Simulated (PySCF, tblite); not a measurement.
# C6H5O radical: changes of charge, EPR parameters, electronic excitations, NMR shifts

Wanted: changes of charge, EPR parameters, electronic excitations, NMR shifts for C6H5O radical (`[O]c1ccccc1`).

Computed with tblite 0.8.0 and PySCF 2.14.0 and routines of our own; the level stands in each step. Atoms count from 0.

## (1) The system as given

12 atoms, charge 0, multiplicity 2; geometry from: start built from the parent or by distance geometry.

## (2) Geometry optimisation with GFN2-xTB

Job settings and geometry (Å):

```
{"job": {"kind": "relax", "xc": "GFN2-xTB", "basis": "xTB"}, "charge": 0, "multiplicity": 2}
O      2.601100     0.885000     0.214900
C      1.271000     0.475000     0.073800
C      0.328700     1.205500    -0.528200
C     -0.998700     0.761100    -0.655300
C     -1.345500    -0.484400    -0.094000
C     -0.364600    -1.222600     0.515500
C      0.948200    -0.763200     0.622600
H      0.531600     2.205200    -0.968100
H     -1.757600     1.334400    -1.135700
H     -2.365600    -0.853300    -0.176100
H     -0.571700    -2.207800     0.958600
H      1.725500    -1.336300     1.120000
```

The run is started by

```console
$ OMP_NUM_THREADS=1 python redox_run.py task.json out
```

One launch serves the whole session: the jobs run in the order shown.

Output:

```text
step      E/eV     max force
  0    -526.59387    7.548
  1    -527.32437    1.687
  2    -527.37973    0.447
  3    -527.39047    0.415
  4    -527.40333    0.497
  5    -527.41247    0.310
  6    -527.41537    0.190
  7    -527.41627    0.085
  8    -527.41680    0.082
  9    -527.41723    0.045
 10    -527.41746    0.041
 11    -527.41761    0.031
 12    -527.41772    0.028
 13    -527.41777    0.014
 14    -527.41779    0.008
```

The steps of the relaxation:

```tsv
step	energy from step 0 (eV)	largest force (eV/Å)
0	0.0000	7.5476
1	-0.7305	1.6865
2	-0.7859	0.4469
3	-0.7966	0.4154
4	-0.8095	0.4969
5	-0.8186	0.3103
6	-0.8215	0.1905
7	-0.8224	0.0847
8	-0.8229	0.0816
9	-0.8234	0.0447
10	-0.8236	0.0407
11	-0.8237	0.0313
12	-0.8238	0.0281
13	-0.8239	0.0143
14	-0.8239	0.0085
```

Distances of close pairs at the start and the end, largest changes first:

```tsv
bond	before (Å)	after (Å)	change (Å)
O0–C1	1.399	1.237	-0.162
C1–C2	1.336	1.453	+0.117
C1–C6	1.392	1.453	+0.060
C2–C3	1.406	1.366	-0.040
C2–H7	1.111	1.080	-0.031
C5–C6	1.395	1.366	-0.029
C4–C5	1.371	1.398	+0.027
C5–H10	1.100	1.081	-0.019
```

The end geometry stands in the next job.

## (3) Vibrational analysis with GFN2-xTB

Job settings and geometry (Å):

```
{"job": {"kind": "ir", "xc": "GFN2-xTB", "basis": "xTB"}, "charge": 0, "multiplicity": 2}
O      2.498732     0.911784     0.174599
C      1.339256     0.489127     0.092664
C      0.286090     1.247592    -0.559728
C     -0.988565     0.763901    -0.644991
C     -1.315371    -0.481121    -0.099824
C     -0.338289    -1.250016     0.539282
C      0.946661    -0.797559     0.640846
H      0.556183     2.207999    -0.972055
H     -1.757586     1.343063    -1.136317
H     -2.327882    -0.848933    -0.171716
H     -0.611179    -2.210308     0.953729
H      1.714347    -1.376901     1.131458
```

Output:

```text
mode    cm-1     km/mol
  1     154.1      4.64
  2     332.7      0.00
  3     426.9      0.63
  4     435.3      8.45
  5     495.5      1.66
  6     573.8      2.55
  7     617.8     11.47
  8     722.7      0.00
  9     757.2     41.36
 10     820.7      0.44
 11     884.2      6.09
 12     918.6      0.00
 13     925.5      0.89
 14     939.2      1.92
 15    1050.4      0.31
 16    1089.9      2.89
 17    1168.0      0.00
 18    1170.3      0.03
 19    1219.3      9.25
 20    1310.5      4.26
 21    1372.4      0.05
 22    1395.8     10.10
 23    1496.9      0.07
 24    1543.7    152.44
 25    1574.1     36.33
 26    3072.0     13.63
 27    3072.7     21.99
 28    3093.9     26.81
 29    3098.4     16.81
 30    3100.5      3.28
ZPE 232.274  H(298)-E 249.412  G(298)-E 155.755 kJ/mol  S 314.13 J/(mol K)
```

Which atoms move in the most intense modes:

```tsv
cm⁻¹	km/mol	atoms
618	11.5	H9 20 %, C1 18 %, H7 17 %, H11 17 %
757	41.4	C1 31 %, H9 20 %, C4 11 %
1544	152.4	C1 56 %, O0 26 %
1574	36.3	C3 24 %, C5 24 %, C2 15 %, C6 15 %
3072	13.6	H10 79 %
3073	22.0	H8 81 %
3094	26.8	H9 71 %, H11 11 %
3098	16.8	H11 69 %, H7 15 %
```

## (4) Relaxing the molecule at PBE0-D3(BJ)/ma-def2-SVP

Settings changed since step 3:

```diff
@@ -1,2 +1,2 @@
-{"job": {"kind": "ir", "xc": "GFN2-xTB", "basis": "xTB"}, "charge": 0, "multiplicity": 2}
+{"job": {"xc": "PBE0", "basis": "ma-def2-SVP", "d3": "d3bj", "grid": 1, "kind": "geom"}, "charge": 0, "multiplicity": 2}
 O      2.498732     0.911784     0.174599
```

Output:

```text
step   0  E = -306.26728977  max force = 0.012882
step   1  E = -306.26847089  max force = 0.001831
step   2  E = -306.26848184  max force = 0.000154
optimisation converged
```

It took 40 s on 1 thread of Arm Neoverse V1, shared host.

Relaxation path:

```tsv
step	energy from step 0 (eV)	largest force component (eV/Å)
0	0.0000	0.6624
1	-0.0321	0.0942
2	-0.0324	0.0079
```

Distances of close pairs at the start and the end, largest changes first:

```tsv
bond	before (Å)	after (Å)	change (Å)
C4–H9	1.080	1.093	+0.013
C2–H7	1.080	1.092	+0.013
C6–H11	1.080	1.092	+0.013
C3–H8	1.081	1.093	+0.012
C5–H10	1.081	1.093	+0.012
C5–C6	1.366	1.377	+0.011
C2–C3	1.366	1.377	+0.011
C3–C4	1.398	1.409	+0.011
```

The end geometry stands in the next job.

```tsv
at the end point	value
point group (found at 0.08 Å tolerance)	C2v
rotational constants (GHz, main isotopes)	5.512, 2.791, 1.853
dipole moment (D)	3.97
⟨S²⟩	0.805
```

## (5) Single point (C6H5O radical): wB97X-D3(BJ)/ma-def2-TZVP

Geometry: PBE0-D3(BJ)/ma-def2-SVP.

Job settings and geometry (Å):

```
{"job": {"kind": "sp", "xc": "wB97X", "basis": "ma-def2-TZVP", "d3": "d3bj", "grid": 2}, "charge": 0, "multiplicity": 2}
O      2.505693     0.909024     0.123452
C      1.334143     0.484702     0.066025
C      0.281789     1.253472    -0.572694
C     -1.006530     0.771093    -0.635766
C     -1.323615    -0.482366    -0.076289
C     -0.332030    -1.257772     0.556532
C      0.964336    -0.799101     0.633572
H      0.560465     2.220933    -0.996497
H     -1.790253     1.358114    -1.121302
H     -2.348449    -0.856748    -0.134129
H     -0.599137    -2.226855     0.985712
H      1.755413    -1.376217     1.117763
```

Output:

```text
coarse grid: 10704 points
cycle   1  E = -306.9092969249  dE =  1.555e+00  |g| = 5.916e-01  |ddm| = 2.334e+00
cycle   2  E = -306.7482399263  dE =  1.611e-01  |g| = 9.306e-01  |ddm| = 1.766e+00
cycle   3  E = -307.0702222360  dE = -3.220e-01  |g| = 4.898e-02  |ddm| = 1.323e+00
cycle   4  E = -307.0730868546  dE = -2.865e-03  |g| = 3.278e-02  |ddm| = 1.634e-01
cycle   5  E = -307.0743304612  dE = -1.244e-03  |g| = 1.663e-02  |ddm| = 5.527e-02
cycle   6  E = -307.0751086230  dE = -7.782e-04  |g| = 9.368e-03  |ddm| = 4.446e-02
cycle   7  E = -307.0754729898  dE = -3.644e-04  |g| = 3.729e-03  |ddm| = 3.841e-02
cycle   8  E = -307.0755106741  dE = -3.768e-05  |g| = 1.517e-03  |ddm| = 1.121e-02
cycle   9  E = -307.0755170050  dE = -6.331e-06  |g| = 7.352e-04  |ddm| = 4.647e-03
final grid: 105320 points
cycle  10  E = -307.0589512277  dE = -4.316e-05  |g| = 2.986e-03  |ddm| = 5.729e-02
cycle  11  E = -307.0589509420  dE =  2.857e-07  |g| = 3.532e-03  |ddm| = 5.913e-03
cycle  12  E = -307.0589555254  dE = -4.583e-06  |g| = 4.441e-04  |ddm| = 2.471e-03
cycle  13  E = -307.0589558664  dE = -3.410e-07  |g| = 2.700e-04  |ddm| = 7.768e-04
cycle  14  E = -307.0589560246  dE = -1.582e-07  |g| = 1.696e-04  |ddm| = 4.023e-04
cycle  15  E = -307.0589561543  dE = -1.297e-07  |g| = 7.932e-05  |ddm| = 5.661e-04
cycle  16  E = -307.0589561766  dE = -2.234e-08  |g| = 2.979e-05  |ddm| = 2.522e-04
cycle  17  E = -307.0589561792  dE = -2.593e-09  |g| = 1.316e-05  |ddm| = 9.480e-05
converged SCF energy = -307.0589561792
```

Run time: 48 s. Hardware: 1 thread of Arm Neoverse V1, shared host; peak memory 1.1 GiB.

## (6) Single point (C6H5O+): wB97X-D3(BJ)/ma-def2-TZVP

Geometry: PBE0-D3(BJ)/ma-def2-SVP, that of another charge or spin state.

Settings changed since step 5:

```diff
@@ -1,2 +1,2 @@
-{"job": {"kind": "sp", "xc": "wB97X", "basis": "ma-def2-TZVP", "d3": "d3bj", "grid": 2}, "charge": 0, "multiplicity": 2}
+{"job": {"kind": "sp", "xc": "wB97X", "basis": "ma-def2-TZVP", "d3": "d3bj", "grid": 2}, "charge": 1, "multiplicity": 1}
 O      2.505693     0.909024     0.123452
```

Output:

```text
coarse grid: 10704 points
cycle   1  E = -306.5456648289  dE =  1.918e+00  |g| = 8.976e-01  |ddm| = 3.287e+00
cycle   2  E = -306.3144932167  dE =  2.312e-01  |g| = 1.495e+00  |ddm| = 1.801e+00
cycle   3  E = -306.7487523331  dE = -4.343e-01  |g| = 8.328e-02  |ddm| = 1.107e+00
cycle   4  E = -306.7506329045  dE = -1.881e-03  |g| = 4.577e-02  |ddm| = 1.860e-01
cycle   5  E = -306.7511381791  dE = -5.053e-04  |g| = 1.255e-02  |ddm| = 6.807e-02
cycle   6  E = -306.7511947549  dE = -5.658e-05  |g| = 5.316e-03  |ddm| = 2.381e-02
cycle   7  E = -306.7512062271  dE = -1.147e-05  |g| = 2.209e-03  |ddm| = 1.236e-02
cycle   8  E = -306.7512078452  dE = -1.618e-06  |g| = 7.501e-04  |ddm| = 4.538e-03
final grid: 105320 points
cycle   9  E = -306.7342751592  dE = -4.024e-05  |g| = 5.316e-03  |ddm| = 7.400e-02
cycle  10  E = -306.7342696243  dE =  5.535e-06  |g| = 7.809e-03  |ddm| = 8.317e-03
cycle  11  E = -306.7342802998  dE = -1.068e-05  |g| = 3.749e-04  |ddm| = 4.506e-03
cycle  12  E = -306.7342803320  dE = -3.214e-08  |g| = 1.314e-04  |ddm| = 6.657e-04
cycle  13  E = -306.7342803371  dE = -5.171e-09  |g| = 2.909e-05  |ddm| = 1.904e-04
converged SCF energy = -306.7342803371
```

Wall time 16 s (1 thread of Arm Neoverse V1, shared host); peak memory 1.1 GiB.

## (7) Geometry optimisation with GFN2-xTB

This step treats C₆H₅O+, `O=C1C=CC=C[CH+]1`.

Job settings and geometry (Å):

```
{"job": {"kind": "relax", "xc": "GFN2-xTB", "basis": "xTB"}, "charge": 1, "multiplicity": 1}
O      2.521900     0.902900     0.118200
C      1.323400     0.493400     0.043000
C      0.299200     1.245900    -0.569500
C     -1.009000     0.785700    -0.656400
C     -1.326800    -0.486200    -0.065000
C     -0.343000    -1.259500     0.547800
C      0.964800    -0.793300     0.622600
H      0.571900     2.229900    -0.991500
H     -1.781200     1.351300    -1.122500
H     -2.357800    -0.859400    -0.128800
H     -0.606100    -2.230800     0.978800
H      1.747000    -1.382900     1.117600
```

Output:

```text
step      E/eV     max force
  0    -513.64546    4.393
  1    -513.82850    3.445
  2    -513.90574    0.915
  3    -513.91484    0.277
  4    -513.91859    0.234
  5    -513.92276    0.279
  6    -513.92553    0.123
  7    -513.92629    0.055
  8    -513.92660    0.064
  9    -513.92674    0.052
 10    -513.92683    0.025
 11    -513.92688    0.017
 12    -513.92691    0.015
 13    -513.92693    0.011
 14    -513.92694    0.007
```

The steps of the relaxation:

```tsv
step	energy from step 0 (eV)	largest force (eV/Å)
0	0.0000	4.3925
1	-0.1830	3.4447
2	-0.2603	0.9153
3	-0.2694	0.2774
4	-0.2731	0.2339
5	-0.2773	0.2793
6	-0.2801	0.1233
7	-0.2808	0.0552
8	-0.2811	0.0637
9	-0.2813	0.0524
10	-0.2814	0.0245
11	-0.2814	0.0169
12	-0.2815	0.0148
13	-0.2815	0.0108
14	-0.2815	0.0066
```

Distances of close pairs at the start and the end, largest changes first:

```tsv
bond	before (Å)	after (Å)	change (Å)
C1–C2	1.411	1.493	+0.083
O0–C1	1.269	1.205	-0.064
C1–C6	1.456	1.493	+0.037
C5–C6	1.390	1.361	-0.030
C2–C3	1.390	1.361	-0.029
C3–C4	1.438	1.412	-0.026
C2–H7	1.105	1.083	-0.021
C4–C5	1.393	1.412	+0.018
```

The next job starts from the end point, and lists it.

## (8) Vibrational analysis with GFN2-xTB

Job settings and geometry (Å):

```
{"job": {"kind": "ir", "xc": "GFN2-xTB", "basis": "xTB"}, "charge": 1, "multiplicity": 1}
O      2.489550     0.892610     0.113323
C      1.355362     0.488648     0.063069
C      0.266266     1.273963    -0.590658
C     -1.002324     0.785166    -0.648276
C     -1.302890    -0.471411    -0.079277
C     -0.325461    -1.266942     0.557101
C      0.960218    -0.829716     0.642429
H      0.546139     2.234650    -1.006009
H     -1.792185     1.351492    -1.124028
H     -2.322601    -0.837342    -0.129838
H     -0.613543    -2.222539     0.974939
H      1.745690    -1.401673     1.121551
```

Output:

```text
mode    cm-1     km/mol
  1      73.6      4.81
  2     231.7     10.33
  3     238.6      0.00
  4     433.4      7.23
  5     483.5      0.89
  6     523.5      0.10
  7     552.6      6.42
  8     561.4     34.11
  9     769.4      2.67
 10     781.6     33.93
 11     913.2      0.02
 12     930.6      0.01
 13     935.8      3.89
 14     942.6     11.13
 15    1017.7      4.61
 16    1054.5      6.39
 17    1122.1      7.35
 18    1147.0      7.58
 19    1170.8      2.83
 20    1269.0      1.41
 21    1323.0     35.19
 22    1433.6     79.86
 23    1502.9    153.02
 24    1582.9     57.86
 25    1680.3     38.81
 26    3051.1     19.87
 27    3059.7     34.49
 28    3061.2     29.03
 29    3076.9     41.96
 30    3080.1      8.22
ZPE 227.316  H(298)-E 246.225  G(298)-E 150.640 kJ/mol  S 320.59 J/(mol K)
```

The strongest bands and the atoms that carry them (share of the mass-weighted mode):

```tsv
cm⁻¹	km/mol	atoms
561	34.1	C1 30 %, H7 19 %, H11 19 %, H9 14 %
1323	35.2	H8 18 %, H10 18 %, C2 11 %, C6 11 %
1434	79.9	C4 57 %, C3 16 %, C5 15 %
1503	153.0	C2 24 %, C6 24 %, C3 22 %, C5 22 %
1583	57.9	C5 26 %, C3 25 %, C6 21 %, C2 20 %
1680	38.8	C1 59 %, O0 40 %
3060	34.5	H7 52 %, H11 30 %
3077	42.0	H8 52 %, H10 29 %
```

## (9) Geometry optimisation at PBE0-D3(BJ)/ma-def2-SVP

This step treats C6H5O+, `O=C1C=CC=C[CH+]1`.

Settings changed since step 8:

```diff
@@ -1,2 +1,2 @@
-{"job": {"kind": "ir", "xc": "GFN2-xTB", "basis": "xTB"}, "charge": 1, "multiplicity": 1}
+{"job": {"xc": "PBE0", "basis": "ma-def2-SVP", "d3": "d3bj", "grid": 1, "kind": "geom"}, "charge": 1, "multiplicity": 1}
 O      2.489550     0.892610     0.113323
```

Output:

```text
step   0  E = -305.94438479  max force = 0.011818
step   1  E = -305.94552177  max force = 0.003094
step   2  E = -305.94554849  max force = 0.000368
step   3  E = -305.94554769  max force = 0.001082
step   4  E = -305.94555561  max force = 0.000289
optimisation converged
```

Wall time 37 s (1 thread of Arm Neoverse V1, shared host).

The steps of the relaxation:

```tsv
step	energy from step 0 (eV)	largest force component (eV/Å)
0	0.0000	0.6077
1	-0.0309	0.1591
2	-0.0317	0.0189
3	-0.0316	0.0556
4	-0.0319	0.0149
```

Close pairs (by a distance rule), those that changed most:

```tsv
bond	before (Å)	after (Å)	change (Å)
C4–H9	1.085	1.096	+0.012
C6–H11	1.083	1.094	+0.011
C2–H7	1.083	1.094	+0.011
C5–H10	1.082	1.092	+0.010
C3–H8	1.082	1.092	+0.010
C4–C5	1.412	1.422	+0.010
C3–C4	1.412	1.422	+0.010
O0–C1	1.205	1.208	+0.003
```

The final coordinates are the input of the step that follows.

```tsv
at the end point	value
point group (found at 0.08 Å tolerance)	C2v
rotational constants (GHz, main isotopes)	5.228, 2.873, 1.854
```

## (10) Single point (C6H5O radical): wB97X-D3(BJ)/ma-def2-TZVP

Geometry: PBE0-D3(BJ)/ma-def2-SVP, that of another charge or spin state.

Job settings and geometry (Å):

```
{"job": {"kind": "sp", "xc": "wB97X", "basis": "ma-def2-TZVP", "d3": "d3bj", "grid": 2}, "charge": 0, "multiplicity": 2}
O      2.474187     0.884176     0.028581
C      1.337007     0.475868     0.009248
C      0.249732     1.277267    -0.623445
C     -1.026290     0.800099    -0.627324
C     -1.292034    -0.461018    -0.026533
C     -0.303695    -1.274231     0.593181
C      0.986889    -0.838558     0.621565
H      0.536043     2.235774    -1.066705
H     -1.845345     1.361987    -1.082109
H     -2.324128    -0.830123    -0.043201
H     -0.594148    -2.231282     1.032635
H      1.803711    -1.405041     1.078850
```

Output:

```text
coarse grid: 10704 points
cycle   1  E = -306.9130615563  dE =  1.525e+00  |g| = 5.858e-01  |ddm| = 2.312e+00
cycle   2  E = -306.7862167105  dE =  1.268e-01  |g| = 8.807e-01  |ddm| = 1.561e+00
cycle   3  E = -307.0664221311  dE = -2.802e-01  |g| = 4.542e-02  |ddm| = 1.121e+00
cycle   4  E = -307.0688510500  dE = -2.429e-03  |g| = 2.889e-02  |ddm| = 1.577e-01
cycle   5  E = -307.0698265242  dE = -9.755e-04  |g| = 1.414e-02  |ddm| = 5.186e-02
cycle   6  E = -307.0703884411  dE = -5.619e-04  |g| = 7.938e-03  |ddm| = 3.827e-02
cycle   7  E = -307.0706372312  dE = -2.488e-04  |g| = 3.549e-03  |ddm| = 2.984e-02
cycle   8  E = -307.0706691957  dE = -3.196e-05  |g| = 1.484e-03  |ddm| = 9.690e-03
cycle   9  E = -307.0706752179  dE = -6.022e-06  |g| = 7.534e-04  |ddm| = 4.566e-03
final grid: 105320 points
cycle  10  E = -307.0549810026  dE = -4.323e-05  |g| = 3.016e-03  |ddm| = 5.627e-02
cycle  11  E = -307.0549808642  dE =  1.383e-07  |g| = 3.549e-03  |ddm| = 6.000e-03
cycle  12  E = -307.0549854147  dE = -4.550e-06  |g| = 4.643e-04  |ddm| = 2.417e-03
cycle  13  E = -307.0549858169  dE = -4.022e-07  |g| = 2.857e-04  |ddm| = 8.222e-04
cycle  14  E = -307.0549860094  dE = -1.926e-07  |g| = 1.819e-04  |ddm| = 4.500e-04
cycle  15  E = -307.0549861634  dE = -1.539e-07  |g| = 7.545e-05  |ddm| = 6.568e-04
cycle  16  E = -307.0549861812  dE = -1.781e-08  |g| = 2.852e-05  |ddm| = 2.252e-04
cycle  17  E = -307.0549861831  dE = -1.962e-09  |g| = 1.135e-05  |ddm| = 8.616e-05
converged SCF energy = -307.0549861831
```

It took 47 s on 1 thread of Arm Neoverse V1, shared host; peak memory 1.1 GiB.

## (11) Single point (C₆H₅O+, O=C1C=CC=C[CH+]1): wB97X-D3(BJ)/ma-def2-TZVP

Geometry: PBE0-D3(BJ)/ma-def2-SVP.

Settings changed since step 10:

```diff
@@ -1,2 +1,2 @@
-{"job": {"kind": "sp", "xc": "wB97X", "basis": "ma-def2-TZVP", "d3": "d3bj", "grid": 2}, "charge": 0, "multiplicity": 2}
+{"job": {"kind": "sp", "xc": "wB97X", "basis": "ma-def2-TZVP", "d3": "d3bj", "grid": 2}, "charge": 1, "multiplicity": 1}
 O      2.474187     0.884176     0.028581
```

Output:

```text
coarse grid: 10704 points
cycle   1  E = -306.5588556380  dE =  1.879e+00  |g| = 8.927e-01  |ddm| = 3.254e+00
cycle   2  E = -306.3761330412  dE =  1.827e-01  |g| = 1.418e+00  |ddm| = 1.705e+00
cycle   3  E = -306.7544758981  dE = -3.783e-01  |g| = 7.702e-02  |ddm| = 1.007e+00
cycle   4  E = -306.7560838396  dE = -1.608e-03  |g| = 4.094e-02  |ddm| = 1.838e-01
cycle   5  E = -306.7564862655  dE = -4.024e-04  |g| = 1.126e-02  |ddm| = 6.240e-02
cycle   6  E = -306.7565279577  dE = -4.169e-05  |g| = 4.764e-03  |ddm| = 2.010e-02
cycle   7  E = -306.7565363771  dE = -8.419e-06  |g| = 2.363e-03  |ddm| = 9.864e-03
final grid: 105320 points
cycle   8  E = -306.7404850114  dE = -4.010e-05  |g| = 6.159e-03  |ddm| = 7.301e-02
cycle   9  E = -306.7404792973  dE =  5.714e-06  |g| = 8.593e-03  |ddm| = 8.927e-03
cycle  10  E = -306.7404924626  dE = -1.317e-05  |g| = 4.993e-04  |ddm| = 5.264e-03
cycle  11  E = -306.7404925075  dE = -4.485e-08  |g| = 3.445e-04  |ddm| = 8.261e-04
cycle  12  E = -306.7404925400  dE = -3.250e-08  |g| = 8.659e-05  |ddm| = 3.809e-04
cycle  13  E = -306.7404925428  dE = -2.837e-09  |g| = 3.394e-05  |ddm| = 1.685e-04
converged SCF energy = -306.7404925428
```

Wall time 17 s (1 thread of Arm Neoverse V1, shared host); peak memory 1.1 GiB.

## (12) Single point (C6H5O radical): wB97X-D3(BJ)/ma-def2-TZVP in water

Geometry: PBE0-D3(BJ)/ma-def2-SVP.

Job settings and geometry (Å):

```
{"job": {"kind": "sp", "xc": "wB97X", "basis": "ma-def2-TZVP", "d3": "d3bj", "grid": 2, "solvent": "water"}, "charge": 0, "multiplicity": 2}
O      2.505693     0.909024     0.123452
C      1.334143     0.484702     0.066025
C      0.281789     1.253472    -0.572694
C     -1.006530     0.771093    -0.635766
C     -1.323615    -0.482366    -0.076289
C     -0.332030    -1.257772     0.556532
C      0.964336    -0.799101     0.633572
H      0.560465     2.220933    -0.996497
H     -1.790253     1.358114    -1.121302
H     -2.348449    -0.856748    -0.134129
H     -0.599137    -2.226855     0.985712
H      1.755413    -1.376217     1.117763
```

Output:

```text
final grid: 105320 points
cycle   1  E = -307.0591506098  dE = -2.166e-02  |g| = 1.408e-01  |ddm| = 6.236e-01
cycle   2  E = -307.0648190759  dE = -5.668e-03  |g| = 1.022e-01  |ddm| = 2.253e-01
cycle   3  E = -307.0688596244  dE = -4.041e-03  |g| = 2.229e-02  |ddm| = 1.005e-01
cycle   4  E = -307.0692437661  dE = -3.841e-04  |g| = 1.119e-02  |ddm| = 2.141e-02
cycle   5  E = -307.0696599273  dE = -4.162e-04  |g| = 5.401e-03  |ddm| = 4.197e-02
cycle   6  E = -307.0697410306  dE = -8.110e-05  |g| = 2.791e-03  |ddm| = 1.229e-02
cycle   7  E = -307.0697708341  dE = -2.980e-05  |g| = 1.183e-03  |ddm| = 1.363e-02
cycle   8  E = -307.0697771720  dE = -6.338e-06  |g| = 4.958e-04  |ddm| = 6.226e-03
cycle   9  E = -307.0697781183  dE = -9.463e-07  |g| = 2.179e-04  |ddm| = 2.300e-03
cycle  10  E = -307.0697782106  dE = -9.235e-08  |g| = 1.333e-04  |ddm| = 5.188e-04
cycle  11  E = -307.0697782452  dE = -3.461e-08  |g| = 3.998e-05  |ddm| = 3.875e-04
cycle  12  E = -307.0697782499  dE = -4.624e-09  |g| = 1.892e-05  |ddm| = 1.319e-04
converged SCF energy = -307.0697782499
```

Run time: 35 s. Hardware: 1 thread of Arm Neoverse V1, shared host; peak memory 1.4 GiB.

## (13) Single point (C₆H₅O+, O=C1C=CC=C[CH+]1): wB97X-D3(BJ)/ma-def2-TZVP in water

Geometry: PBE0-D3(BJ)/ma-def2-SVP.

Job settings and geometry (Å):

```
{"job": {"kind": "sp", "xc": "wB97X", "basis": "ma-def2-TZVP", "d3": "d3bj", "grid": 2, "solvent": "water"}, "charge": 1, "multiplicity": 1}
O      2.474187     0.884176     0.028581
C      1.337007     0.475868     0.009248
C      0.249732     1.277267    -0.623445
C     -1.026290     0.800099    -0.627324
C     -1.292034    -0.461018    -0.026533
C     -0.303695    -1.274231     0.593181
C      0.986889    -0.838558     0.621565
H      0.536043     2.235774    -1.066705
H     -1.845345     1.361987    -1.082109
H     -2.324128    -0.830123    -0.043201
H     -0.594148    -2.231282     1.032635
H      1.803711    -1.405041     1.078850
```

Output:

```text
final grid: 105320 points
cycle   1  E = -306.8350481748  dE = -1.387e-03  |g| = 5.518e-02  |ddm| = 4.004e-01
cycle   2  E = -306.8348881029  dE =  1.601e-04  |g| = 6.751e-02  |ddm| = 1.381e-01
cycle   3  E = -306.8356895200  dE = -8.014e-04  |g| = 7.164e-03  |ddm| = 3.687e-02
cycle   4  E = -306.8357162539  dE = -2.673e-05  |g| = 4.015e-03  |ddm| = 3.325e-02
cycle   5  E = -306.8357225873  dE = -6.333e-06  |g| = 8.978e-04  |ddm| = 1.128e-02
cycle   6  E = -306.8357232684  dE = -6.811e-07  |g| = 3.505e-04  |ddm| = 3.182e-03
cycle   7  E = -306.8357233609  dE = -9.248e-08  |g| = 8.571e-05  |ddm| = 1.603e-03
cycle   8  E = -306.8357233675  dE = -6.618e-09  |g| = 2.261e-05  |ddm| = 3.808e-04
converged SCF energy = -306.8357233675
```

Wall time 16 s (1 thread of Arm Neoverse V1, shared host); peak memory 1.4 GiB.

[end of part 1 of 4]
